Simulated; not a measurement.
# K3Hg: from a guess to a relaxed structure

The task: take a trial cell of K3Hg to zero force and stress.

Program: an electronic-structure code. Level of theory: DFT PBE, scalar-relativistic, plane waves, PAW. These are calculated values, not measurements.

**1. The system as given**

The structure is tetragonal, space group P4/mmm (No. 123). The conventional cell has a = 6.849 Å, b = 6.849 Å, c = 5.065 Å, α = 90.00°, β = 90.00°, γ = 90.00°. K (site symmetry mmm) has 2 K at 3.42 Å and 2 Hg at 3.42 Å as nearest neighbours. K (site symmetry 4/mmm) is surrounded by 4 K at 3.42 Å. Hg (site symmetry 4/mmm) has 4 K at 3.42 Å as nearest neighbours.

Coordinates:

```
K Hg
1.0
     6.84878    0.00000    0.00000
     0.00000    6.84878    0.00000
     0.00000    0.00000    5.06465
K Hg
3 1
Direct
  0.00000 0.50000 0.00000
  0.50000 0.00000 0.00000
  0.00000 0.00000 0.00000
  0.50000 0.50000 0.00000
```

Recipe of the guess: random cell by space group and Wyckoff sites (P4/mmm, No. 123). The dimensions are guesses.

**2. Probe: one point on a coarse mesh**

The input, input.yaml:

```yaml
crystal:
  lattice:
    - [6.84878172, 0.0, 0.0]
    - [0.0, 6.84878172, 0.0]
    - [0.0, 0.0, 5.06464902]
  atoms:
    - { symbol: K, position: [0.0, 0.5, 0.0] }
    - { symbol: K, position: [0.5, 0.0, 0.0] }
    - { symbol: K, position: [0.0, 0.0, 0.0] }
    - { symbol: Hg, position: [0.5, 0.5, 0.0] }
basis:
  ecutwfc: 420
kpoints:
  mp_grid: { grid: [4, 4, 4] }
hamiltonian:
  xc: pbe
scf:
  occupations: { method: gaussian, width: 0.1 }
  lower_state_search: "off"
output:
  forces: true
  stress: true
  eigenvalues: true
```

The run is started by

```console
> dft run input.yaml --threads 1 --pin off --max-ram 2560MiB --backend cpu --events-out ev --progress --plain --runs-dir out
```

The program printed, shortened:

```text
Warning: RAYON_NUM_THREADS=1 ignored (pool sized by the plan → 1); use --threads N
[...]
Pseudopotentials: kind: paw
Pseudopotential: K, paw, valence charge 9, recommended cutoff 420 eV (normal), K.paw
Pseudopotential: Hg, paw, valence charge 20, recommended cutoff 420 eV (normal), Hg.paw
Functional definition: PBE
[...]
Crystal: 4 atoms, lattice volume = 237.561 Å³
Basis set: ecut = 420 eV, 4709 PW (Γ), exchange–correlation on 96×96×72 points (8 copies of the dense FFT grid, shifted against one another)
Bands: 29, of which v1, the nominal top of the filled ones, is band 24 counted from 1 (23 counted from 0)
Symmetry: 16 space group operations
Space group: P4/mmm (ITA 123), of the structure as read, at distance tolerance 6.2e-5 Å
[...]
SCF converged after 7 iterations
Free energy (F): -18425.922916 eV
[...]
E sigma→0 (E₀):  -18425.912033 eV
Entropy (-TS):   -0.021766 eV (-5.442 meV/atom)
Fermi energy:    3.112031 eV
[...]
--- Forces (eV/Å), atoms counted from 1 ---
  atom   1  K      0.00000000    -0.00000000     0.00000000
  atom   2  K      0.00000000     0.00000000     0.00000000
  atom   3  K     -0.00000000     0.00000000     0.00000000
  atom   4  Hg     0.00000000     0.00000000     0.00000000
[...]
--- Stress (GPa, compression-positive) ---
        2.218153       0.000000       0.000000
        0.000000       2.218153       0.000000
        0.000000       0.000000      -0.961563
  P = ⅓ Tr σ = 1.1582 GPa (11.582 kbar)
--- Band table (eV; the first three rows and the last of 18) ---
[...]
```

Run time: 13 s. Hardware: 1 thread of Arm Neoverse N1, shared host; peak memory 0.44 GiB.

From the probe: pressure 1.2 GPa, largest force 0.00 eV/Å, gap on this mesh none (metal). A guess like this is first relaxed loosely on the coarse mesh.

**3. Coarse relaxation**

Edit input.yaml of step 2 so:

```diff
@@ -23 +23,6 @@
   eigenvalues: true
+relax:
+  adjacent_minimum: "off"
+  f_tol: 0.04
+  max_steps: 70
+  cell: { stress_tol: 0.4 }
```

The run is started by

```console
> dft run input.yaml --threads 1 --pin off --max-ram 2560MiB --backend cpu --events-out ev --progress --plain --runs-dir out
```

The program printed:

```text
Warning: RAYON_NUM_THREADS=1 ignored (pool sized by the plan → 1); use --threads N
Engine: dft, aarch64-unknown-linux-gnu
Pseudopotentials: kind: paw
Pseudopotential: K, paw, valence charge 9, recommended cutoff 420 eV (normal), K.paw
Pseudopotential: Hg, paw, valence charge 20, recommended cutoff 420 eV (normal), Hg.paw
Functional definition: PBE
  parameter kappa = 0.804
  parameter beta = 0.06672455060314922
  exchange = pbe_x(kappa = kappa, mu = beta*pi^2/3)
  correlation = pbe_c(beta = beta)
Crystal: 4 atoms, lattice volume = 237.561 Å³
Basis set: ecut = 420 eV, 4709 PW (Γ), exchange–correlation on 96×96×72 points (8 copies of the dense FFT grid, shifted against one another)
Bands: 29, of which v1, the nominal top of the filled ones, is band 24 counted from 1 (23 counted from 0)
Symmetry: 16 space group operations
Space group: P4/mmm (ITA 123), of the structure as read, at distance tolerance 6.2e-5 Å
k-points: 18 of 64
Non-local potential: K, projectors of the file, l = 0: 3, l = 1: 2, l = 2: 2
Non-local potential: Hg, projectors of the file, l = 0: 3, l = 1: 2, l = 2: 2, l = 3: 1
PAW form: soft (Blöchl's): semilocal exchange-correlation on the pseudo side does not see the compensation charge
PAW one-centre angular grid: K, 110 points (default); XC on 64 Gauss nodes
PAW one-centre angular grid: Hg, 590 points (default); XC on 64 Gauss nodes
Initial density: superposition of atomic densities (neutral atoms: chi_scale 0, normalization atom), corrected by the library's trained network
Initial wavefunctions: pseudopotential atomic-orbital guess
Functional: x = pbe(κ = 0.804, μ = 0.2195149727645171), c = pbe(β = 0.06672455060314922)
SCF iter   1: F=—  HF=-18425.922494 eV  |F-HF|=—  |Δ(HF+E_count)|=         —  Δρ=1.44e-3  dr2=1.37e-2  ethr=1.77e-3  ⟨swp⟩=7.6  Hψ=2329  notcnv=0
preconditioner: auto → LDOS  [metal: Δε(μ)=0.022 eV  Ē_g=6.862 eV  σ=0.100 eV  W_gap=0.13  n_scr=38 (ndim 8)  ℏωp=9.3 eV  f_vac=0.080  D(μ)=4.49/eV (n_scr^D=30)  β→1.0]
SCF iter   2: F=—  HF=-18425.923998 eV  |F-HF|=—  |Δ(HF+E_count)|=   1.50e-3  Δρ=1.25e-3  dr2=6.00e-3  ethr=2.93e-5  ⟨swp⟩=2.2  Hψ=906  notcnv=0
SCF iter   3: F=—  HF=-18425.923474 eV  |F-HF|=—  |Δ(HF+E_count)|=   5.24e-4  Δρ=9.26e-4  dr2=2.50e-3  ethr=1.28e-5  ⟨swp⟩=2.1  Hψ=920  notcnv=0
SCF iter   4: F=—  HF=-18425.922863 eV  |F-HF|=—  |Δ(HF+E_count)|=   6.11e-4  Δρ=1.20e-4  dr2=9.72e-5  ethr=5.31e-6  ⟨swp⟩=2.0  Hψ=914  notcnv=0
SCF iter   5: F=—  HF=-18425.922911 eV  |F-HF|=—  |Δ(HF+E_count)|=   4.84e-5  Δρ=4.34e-5  dr2=1.14e-5  ethr=2.07e-7  ⟨swp⟩=2.2  Hψ=780  notcnv=0
SCF iter   6: F=—  HF=-18425.922916 eV  |F-HF|=—  |Δ(HF+E_count)|=   4.86e-6  Δρ=1.73e-5  dr2=9.08e-7  ethr=2.42e-8  ⟨swp⟩=2.2  Hψ=781  notcnv=0
SCF iter   7: F=-18425.922916 eV  HF=-18425.922916 eV  |F-HF|=5.19e-8  |Δ(HF+E_count)|=   7.31e-8  Δρ=3.78e-6  dr2=4.73e-8  ethr=2.13e-10  ⟨swp⟩=7.3  Hψ=2550  notcnv=0
SCF 1 converged in 7 iterations: F = -18425.922916 eV  dr2 = 4.73e-8
relax step   1: F+E_penalty+E_count = -18425.92291626 eV  Δ(F+E_penalty+E_count) = +0.000e0 eV  max|allowed force component| = 3.057e-29 eV/Å  Δτ_max = 0.0000 Å  P = +1.158 GPa  Ω = 237.561 Å³  (7 SCF iters, dr2 threshold 1.00e-7 eV, accepted)
Crystal: 4 atoms, lattice volume = 241.005 Å³
Basis set: ecut = 420 eV, 4693 PW (Γ), exchange–correlation on 96×96×72 points (8 copies of the dense FFT grid, shifted against one another)
Initial density: handed on by an earlier stage of this run
Initial wavefunctions: those handed on with the density
iter 1 solved again at ethr=1.26e-5 eV; its pass at ethr=3.10e-3 eV (dr2=5.93e-3 eV) is discarded
SCF iter   1: F=—  HF=-18426.123391 eV  |F-HF|=—  |Δ(HF+E_count)|=         —  Δρ=1.27e-3  dr2=6.18e-3  ethr=1.26e-5  ⟨swp⟩=2.6  Hψ=3164  notcnv=0
preconditioner: auto → LDOS  [insulator: Δε(μ)=0.110 eV  Ē_g=6.904 eV  σ=0.100 eV  W_gap=0.55  n_scr=38 (ndim 8)  ℏωp=9.3 eV  f_vac=0.036  D(μ)=3.04/eV (n_scr^D=10)  ε∞_Penn≈2.8  β→1.0]
SCF iter   2: F=—  HF=-18426.122728 eV  |F-HF|=—  |Δ(HF+E_count)|=   6.63e-4  Δρ=9.91e-4  dr2=2.77e-3  ethr=1.26e-5  ⟨swp⟩=2.0  Hψ=927  notcnv=0
SCF iter   3: F=—  HF=-18426.122336 eV  |F-HF|=—  |Δ(HF+E_count)|=   3.92e-4  Δρ=5.36e-4  dr2=9.50e-4  ethr=5.90e-6  ⟨swp⟩=2.0  Hψ=940  notcnv=0
SCF iter   4: F=—  HF=-18426.122170 eV  |F-HF|=—  |Δ(HF+E_count)|=   1.66e-4  Δρ=1.89e-4  dr2=1.64e-4  ethr=2.02e-6  ⟨swp⟩=2.0  Hψ=691  notcnv=0
SCF iter   5: F=—  HF=-18426.122098 eV  |F-HF|=—  |Δ(HF+E_count)|=   7.25e-5  Δρ=5.00e-5  dr2=1.27e-5  ethr=3.49e-7  ⟨swp⟩=2.0  Hψ=652  notcnv=0
SCF iter   6: F=-18426.122096 eV  HF=-18426.122096 eV  |F-HF|=1.68e-7  |Δ(HF+E_count)|=   1.38e-6  Δρ=8.02e-6  dr2=3.70e-7  ethr=8.51e-10  ⟨swp⟩=5.6  Hψ=2537  notcnv=0
SCF 2 converged in 6 iterations: F = -18426.122096 eV  dr2 = 3.70e-7
relax step   2: F+E_penalty+E_count = -18426.12209604 eV  Δ(F+E_penalty+E_count) = -1.992e-1 eV  max|allowed force component| = 5.664e-28 eV/Å  Δτ_max = 0.0000 Å  P = +0.724 GPa  Ω = 241.005 Å³  energy of the carried Pulay correction = -1.817e-4 eV  (6 SCF iters, dr2 threshold 4.00e-7 eV, accepted)
Crystal: 4 atoms, lattice volume = 244.097 Å³
Basis set: ecut = 420 eV, 4807 PW (Γ), exchange–correlation on 96×96×72 points (8 copies of the dense FFT grid, shifted against one another)
iter 1 solved again at ethr=2.31e-5 eV; its pass at ethr=3.10e-3 eV (dr2=1.09e-2 eV) is discarded
SCF iter   1: F=—  HF=-18426.309114 eV  |F-HF|=—  |Δ(HF+E_count)|=         —  Δρ=1.61e-3  dr2=1.10e-2  ethr=2.31e-5  ⟨swp⟩=2.2  Hψ=3217  notcnv=0
preconditioner: auto → Kerker (q_TF=auto, 2.073 Å⁻¹)  [metal: Δε(μ)=0.097 eV  Ē_g=6.847 eV  σ=0.100 eV  W_gap=0.47  n_scr=38 (ndim 8)  ℏωp=9.2 eV  f_vac=0.002  D(μ)=3.09/eV (n_scr^D=10)]
SCF iter   2: F=—  HF=-18426.307984 eV  |F-HF|=—  |Δ(HF+E_count)|=   1.13e-3  Δρ=9.80e-4  dr2=5.72e-3  ethr=2.31e-5  ⟨swp⟩=1.0  Hψ=522  notcnv=0
SCF iter   3: F=—  HF=-18426.307470 eV  |F-HF|=—  |Δ(HF+E_count)|=   5.14e-4  Δρ=3.90e-4  dr2=1.23e-3  ethr=1.22e-5  ⟨swp⟩=1.2  Hψ=525  notcnv=0
SCF iter   4: F=—  HF=-18426.307393 eV  |F-HF|=—  |Δ(HF+E_count)|=   7.74e-5  Δρ=1.78e-4  dr2=1.98e-4  ethr=2.62e-6  ⟨swp⟩=2.1  Hψ=640  notcnv=0
SCF iter   5: F=—  HF=-18426.307268 eV  |F-HF|=—  |Δ(HF+E_count)|=   1.25e-4  Δρ=4.97e-5  dr2=1.27e-5  ethr=4.22e-7  ⟨swp⟩=2.0  Hψ=912  notcnv=0
SCF iter   6: F=—  HF=-18426.307272 eV  |F-HF|=—  |Δ(HF+E_count)|=   3.86e-6  Δρ=1.45e-5  dr2=1.91e-6  ethr=2.69e-8  ⟨swp⟩=3.0  Hψ=948  notcnv=0
SCF iter   7: F=-18426.307272 eV  HF=-18426.307272 eV  |F-HF|=1.25e-7  |Δ(HF+E_count)|=   1.43e-7  Δρ=5.00e-6  dr2=2.49e-7  ethr=8.51e-10  ⟨swp⟩=6.7  Hψ=2067  notcnv=0
SCF 3 converged in 7 iterations: F = -18426.307272 eV  dr2 = 2.49e-7
relax step   3: F+E_penalty+E_count = -18426.30727198 eV  Δ(F+E_penalty+E_count) = -1.852e-1 eV  max|allowed force component| = 2.722e-29 eV/Å  Δτ_max = 0.0000 Å  P = +0.326 GPa  Ω = 244.097 Å³  energy of the carried Pulay correction = -3.635e-4 eV  (7 SCF iters, dr2 threshold 4.00e-7 eV, accepted)
Crystal: 4 atoms, lattice volume = 242.922 Å³
Basis set: ecut = 420 eV, 4751 PW (Γ), exchange–correlation on 96×96×72 points (8 copies of the dense FFT grid, shifted against one another)
iter 1 solved again at ethr=3.36e-5 eV; its pass at ethr=3.10e-3 eV (dr2=1.58e-2 eV) is discarded
SCF iter   1: F=—  HF=-18426.434568 eV  |F-HF|=—  |Δ(HF+E_count)|=         —  Δρ=1.41e-3  dr2=1.54e-2  ethr=3.36e-5  ⟨swp⟩=2.3  Hψ=3168  notcnv=0
preconditioner: auto → Kerker (q_TF=auto, 2.075 Å⁻¹)  [metal: Δε(μ)=0.063 eV  Ē_g=6.686 eV  σ=0.100 eV  W_gap=0.33  n_scr=38 (ndim 8)  ℏωp=9.2 eV  f_vac=0.000  D(μ)=2.13/eV (n_scr^D=8)]
SCF iter   2: F=—  HF=-18426.432850 eV  |F-HF|=—  |Δ(HF+E_count)|=   1.72e-3  Δρ=8.97e-4  dr2=8.75e-3  ethr=3.28e-5  ⟨swp⟩=1.0  Hψ=522  notcnv=0
SCF iter   3: F=—  HF=-18426.431027 eV  |F-HF|=—  |Δ(HF+E_count)|=   1.82e-3  Δρ=2.50e-4  dr2=6.60e-4  ethr=1.86e-5  ⟨swp⟩=1.9  Hψ=548  notcnv=0
SCF iter   4: F=—  HF=-18426.430933 eV  |F-HF|=—  |Δ(HF+E_count)|=   9.45e-5  Δρ=8.88e-5  dr2=2.94e-5  ethr=1.40e-6  ⟨swp⟩=2.0  Hψ=571  notcnv=0
SCF iter   5: F=—  HF=-18426.430867 eV  |F-HF|=—  |Δ(HF+E_count)|=   6.59e-5  Δρ=3.28e-5  dr2=5.88e-6  ethr=6.27e-8  ⟨swp⟩=2.2  Hψ=930  notcnv=0
SCF iter   6: F=—  HF=-18426.430868 eV  |F-HF|=—  |Δ(HF+E_count)|=   9.99e-7  Δρ=1.31e-5  dr2=1.08e-6  ethr=1.25e-8  ⟨swp⟩=2.0  Hψ=659  notcnv=0
SCF iter   7: F=-18426.430868 eV  HF=-18426.430868 eV  |F-HF|=4.65e-8  |Δ(HF+E_count)|=   6.65e-8  Δρ=3.91e-6  dr2=1.56e-7  ethr=8.51e-10  ⟨swp⟩=6.9  Hψ=2028  notcnv=0
SCF 4 converged in 7 iterations: F = -18426.430868 eV  dr2 = 1.56e-7
relax step   4: F+E_penalty+E_count = -18426.43086787 eV  Δ(F+E_penalty+E_count) = -1.236e-1 eV  max|allowed force component| = 1.434e-28 eV/Å  Δτ_max = 0.0000 Å  P = +0.186 GPa  Ω = 242.922 Å³  energy of the carried Pulay correction = -3.805e-4 eV  (7 SCF iters, dr2 threshold 4.00e-7 eV, accepted)
Crystal: 4 atoms, lattice volume = 240.069 Å³
Basis set: ecut = 420 eV, 4697 PW (Γ), exchange–correlation on 96×96×72 points (8 copies of the dense FFT grid, shifted against one another)
iter 1 solved again at ethr=3.76e-5 eV; its pass at ethr=3.10e-3 eV (dr2=1.77e-2 eV) is discarded
SCF iter   1: F=—  HF=-18426.500133 eV  |F-HF|=—  |Δ(HF+E_count)|=         —  Δρ=1.42e-3  dr2=1.72e-2  ethr=3.76e-5  ⟨swp⟩=1.6  Hψ=2963  notcnv=0
preconditioner: auto → Kerker (q_TF=auto, 2.079 Å⁻¹)  [metal: Δε(μ)=0.053 eV  Ē_g=6.627 eV  σ=0.100 eV  W_gap=0.29  n_scr=38 (ndim 8)  ℏωp=9.3 eV  f_vac=0.000  D(μ)=1.98/eV (n_scr^D=8)]
SCF iter   2: F=—  HF=-18426.497980 eV  |F-HF|=—  |Δ(HF+E_count)|=   2.15e-3  Δρ=8.79e-4  dr2=1.01e-2  ethr=3.66e-5  ⟨swp⟩=1.1  Hψ=523  notcnv=0
SCF iter   3: F=—  HF=-18426.495335 eV  |F-HF|=—  |Δ(HF+E_count)|=   2.64e-3  Δρ=2.63e-4  dr2=7.58e-4  ethr=2.15e-5  ⟨swp⟩=2.0  Hψ=571  notcnv=0
SCF iter   4: F=—  HF=-18426.495167 eV  |F-HF|=—  |Δ(HF+E_count)|=   1.68e-4  Δρ=9.39e-5  dr2=5.43e-5  ethr=1.61e-6  ⟨swp⟩=2.0  Hψ=567  notcnv=0
SCF iter   5: F=—  HF=-18426.495313 eV  |F-HF|=—  |Δ(HF+E_count)|=   1.46e-4  Δρ=3.31e-5  dr2=5.34e-6  ethr=1.15e-7  ⟨swp⟩=2.1  Hψ=770  notcnv=0
SCF iter   6: F=—  HF=-18426.495314 eV  |F-HF|=—  |Δ(HF+E_count)|=   4.83e-7  Δρ=9.89e-6  dr2=7.22e-7  ethr=1.14e-8  ⟨swp⟩=2.6  Hψ=849  notcnv=0
SCF iter   7: F=-18426.495314 eV  HF=-18426.495314 eV  |F-HF|=1.93e-8  |Δ(HF+E_count)|=   2.49e-8  Δρ=3.42e-6  dr2=7.24e-8  ethr=8.51e-10  ⟨swp⟩=7.2  Hψ=2019  notcnv=0
SCF 5 converged in 7 iterations: F = -18426.495314 eV  dr2 = 7.24e-8
relax step   5: F+E_penalty+E_count = -18426.49531371 eV  Δ(F+E_penalty+E_count) = -6.445e-2 eV  max|allowed force component| = 2.830e-29 eV/Å  Δτ_max = 0.0000 Å  P = +0.187 GPa  Ω = 240.069 Å³  energy of the carried Pulay correction = -3.323e-4 eV  (7 SCF iters, dr2 threshold 4.00e-7 eV, accepted)
Basis set: ecut = 420 eV, 4697 PW (Γ), exchange–correlation on 108×108×60 points (8 copies of the dense FFT grid, shifted against one another)
Initial wavefunctions: pseudopotential atomic-orbital guess (no wavefunctions were taken with the density)
iter 1 solved again at ethr=4.01e-7 eV; its pass at ethr=3.10e-3 eV (dr2=1.88e-4 eV) is discarded
SCF iter   1: F=—  HF=-18426.489820 eV  |F-HF|=—  |Δ(HF+E_count)|=         —  Δρ=3.57e-4  dr2=1.39e-5  ethr=4.01e-7  ⟨swp⟩=3.6  Hψ=3509  notcnv=0
preconditioner: auto → Kerker (q_TF=auto, 2.079 Å⁻¹)  [metal: Δε(μ)=0.043 eV  Ē_g=6.713 eV  σ=0.100 eV  W_gap=0.24  n_scr=38 (ndim 8)  ℏωp=9.3 eV  f_vac=0.000  D(μ)=2.35/eV (n_scr^D=8)]
SCF iter   2: F=—  HF=-18426.495664 eV  |F-HF|=—  |Δ(HF+E_count)|=   5.84e-3  Δρ=1.80e-4  dr2=2.67e-6  ethr=2.96e-8  ⟨swp⟩=2.1  Hψ=862  notcnv=0
SCF iter   3: F=—  HF=-18426.497774 eV  |F-HF|=—  |Δ(HF+E_count)|=   2.11e-3  Δρ=2.80e-5  dr2=1.95e-7  ethr=5.68e-9  ⟨swp⟩=2.3  Hψ=819  notcnv=0
SCF iter   4: F=—  HF=-18426.497818 eV  |F-HF|=—  |Δ(HF+E_count)|=   4.38e-5  Δρ=2.54e-6  dr2=5.01e-8  ethr=4.14e-10  ⟨swp⟩=2.0  Hψ=709  notcnv=0
SCF iter   5: F=—  HF=-18426.497818 eV  |F-HF|=—  |Δ(HF+E_count)|=   1.29e-8  Δρ=1.08e-6  dr2=9.53e-9  ethr=1.07e-10  ⟨swp⟩=2.0  Hψ=567  notcnv=0
SCF iter   6: F=-18426.497818 eV  HF=-18426.497818 eV  |F-HF|=8.00e-11  |Δ(HF+E_count)|=   6.54e-9  Δρ=3.04e-7  dr2=4.09e-10  ethr=5.45e-12  ⟨swp⟩=5.7  Hψ=1988  notcnv=0
SCF 6 converged in 6 iterations: F = -18426.497818 eV  dr2 = 4.09e-10
relax step   6: F+E_penalty+E_count = -18426.49781811 eV  Δ(F+E_penalty+E_count) = -2.504e-3 eV  max|allowed force component| = 7.494e-29 eV/Å  Δτ_max = 0.0000 Å  P = +0.215 GPa  Ω = 240.069 Å³  stress off target by 3.49e-1 GPa  SCF on the basis re-selected at this cell (its energy is not comparable with the rows above)  (6 SCF iters)
basis re-selected at this cell: Δ(F+E_penalty+E_count) = -2.504e-3 eV, ΔP = +0.027 GPa vs the last step (what re-selecting the basis moved, of the pressure what is left beyond the Pulay correction that the steps carried, after the strain that the cell walked since its last selection, with what the two solves' SCF thresholds leave and, on support functions, any second-order correction that the steps lacked; it is no measure of the basis error at this ecutwfc). The dense FFT grid was sized anew with the basis: this SCF ran on 54×54×30 points, the steps before it on 48×48×36, so part of this shift can come from that change (see relax.cell in the input reference). This SCF's stress stands 3.49e-1 GPa from its target on what of the cell is left free (relax.cell.stress_tol is 4.00e-1 GPa) and its largest allowed force component is 7.49e-29 eV/Å (relax.f_tol is 4.00e-2 eV/Å): within both
SCF converged after 6 iterations
Free energy (F): -18426.497818 eV
Harris-Foulkes:  -18426.497818 eV  (|F-HF|=8.00e-11)
Internal energy: -18426.486050 eV  (E = F + TS)
E sigma→0 (E₀):  -18426.491934 eV
Entropy (-TS):   -0.011769 eV (-2.942 meV/atom)
Fermi energy:    3.087800 eV
--- Per-component energies (eV) ---
  E_band       = -1022.153182
  E_kinetic    = 1362.054314
  E_local      = -6639.319697  (includes V_loc(G=0)·N_el)
  E_nonlocal   = 111.681537
  E_hartree    = 2713.183365
  E_xc         = -621.811592
  E_vxc        = -751.285071  (∫ρ·V_xc dr)
  E_paw        = -12291.442247  (= ΣΔE_a)
  E_vpaw       = -531.651823  (= ΣTr[D̂ρ^β])
  E_aug_tail   = 0.000917  (compensation charges beyond the density's cutoff)
  E_ewald      = -3060.832646
  E_smearing   = -0.011769  (= −TS)
  E_closure    = 0.000000  (closes the sum)
  Σ components = -18426.497818   (vs F -18426.497818, Δ=0.00e0)
--- Forces (eV/Å), atoms counted from 1 ---
  atom   1  K      0.00000000     0.00000000     0.00000000
  atom   2  K      0.00000000     0.00000000     0.00000000
  atom   3  K      0.00000000    -0.00000000     0.00000000
  atom   4  Hg     0.00000000    -0.00000000     0.00000000
  max |Σ_I F_I| component: 1.55e-28 eV/Å
--- Stress (GPa, compression-positive) ---
        0.348669       0.000000       0.000000
        0.000000       0.348669       0.000000
        0.000000       0.000000      -0.053699
  P = ⅓ Tr σ = 0.2145 GPa (2.145 kbar)
--- Band table (eV; the first three rows and the last of 18) ---
  k-point 0: bands = ["-111.9046", "-60.3638", "-60.3638", "-60.3164", "-29.3469", "-29.1425", "-29.1419", "-12.9267", "-12.9267", "-12.7435", "-12.6152", "-12.6152", "-12.5852", "-12.5852", "-12.5696", "-12.5686", "-3.8386", "-3.8211", "-3.8023", "-3.6842", "-3.6842", "-1.5729", "1.6715", "3.1762", "3.1762", "3.6205", "4.6537", "5.3065", "5.5648"]
  k-point 1: bands = ["-111.9046", "-60.3638", "-60.3638", "-60.3166", "-29.3434", "-29.1391", "-29.1385", "-12.9185", "-12.9185", "-12.8049", "-12.6295", "-12.6283", "-12.6101", "-12.6101", "-12.5788", "-12.5788", "-3.8321", "-3.7962", "-3.7293", "-3.7284", "-3.7284", "-1.1416", "2.2557", "3.5761", "3.5761", "4.3176", "4.9287", "5.0594", "5.4173"]
  k-point 2: bands = ["-111.9046", "-60.3638", "-60.3638", "-60.3168", "-29.3399", "-29.1356", "-29.1350", "-12.9102", "-12.9102", "-12.8654", "-12.6884", "-12.6869", "-12.6049", "-12.6049", "-12.5724", "-12.5724", "-3.8256", "-3.7901", "-3.7714", "-3.7714", "-3.6452", "-0.4753", "2.9045", "3.8856", "4.3534", "4.3534", "4.7999", "4.8674", "4.8674"]
  k-point 17: bands = ["-111.9046", "-60.3638", "-60.3638", "-60.3168", "-29.3391", "-29.1357", "-29.1357", "-12.8621", "-12.8503", "-12.8503", "-12.6894", "-12.6894", "-12.6716", "-12.6636", "-12.5794", "-12.5700", "-3.8106", "-3.7884", "-3.7702", "-3.7702", "-3.6353", "-0.3326", "3.2850", "3.8092", "3.9235", "3.9235", "4.2557", "4.2557", "4.6128"]
--- Relaxed structure (5 steps of the walk, 5 accepted, 1 SCFs on fresh bases) ---
  F+E_penalty+E_count = -18426.49781811 eV   max|allowed force component| = 7.494e-29 eV/Å   (the final SCF, on the basis selected at the relaxed cell)
  cell:  # Å, volume = 240.0692 Å³
    - [7.619839821085542, 0.0, 0.0]
    - [0.0, 7.619839821085542, 0.0]
    - [0.0, 0.0, 4.13470658139807]
  atoms:
    - { symbol: K, position: [9.570397726422322e-36, 0.5, 0.0] }
    - { symbol: K, position: [0.5, 1.3730843222987549e-38, 0.0] }
    - { symbol: K, position: [-1.7177284871957422e-35, -4.2565613991261395e-37, 0.0] }
    - { symbol: Hg, position: [0.5, 0.5, 0.0] }
```

Wall time 83 s (1 thread of Arm Neoverse N1, shared host); peak memory 0.46 GiB.

Step by step:

```
step  E - E(step 1) (eV/cell)  largest force component (eV/Å)  pressure (GPa)  volume (Å³)
   1                   0.0000                          0.0000            1.16       237.56
   2                  -0.1992                          0.0000            0.72       241.00
   3                  -0.3844                          0.0000            0.33       244.10
   4                  -0.5080                          0.0000            0.19       242.92
   5                  -0.5724                          0.0000            0.19       240.07
   6                  -0.5749                          0.0000            0.21       240.07
```

Step 1 is the start. Step 6 repeats the geometry before it on a plane-wave basis chosen anew for that cell, so its energy need not be comparable with the rows above.

|  | before | after | change |
| --- | --- | --- | --- |
| a (Å) | 6.849 | 7.620 | +11.3 % |
| b (Å) | 6.849 | 7.620 | +11.3 % |
| c (Å) | 5.065 | 4.135 | -18.4 % |
| volume (Å³/atom) | 59.39 | 60.02 | +1.1 % |
| shortest distance (Å) | 3.424 | 3.810 | +11.3 % |
| space group (0.01 Å) | P4/mmm | P4/mmm | same |

The run keeps the 16 symmetry operations of the start, so it could not have lowered the symmetry.

(Part 1 of 3 ends here.)
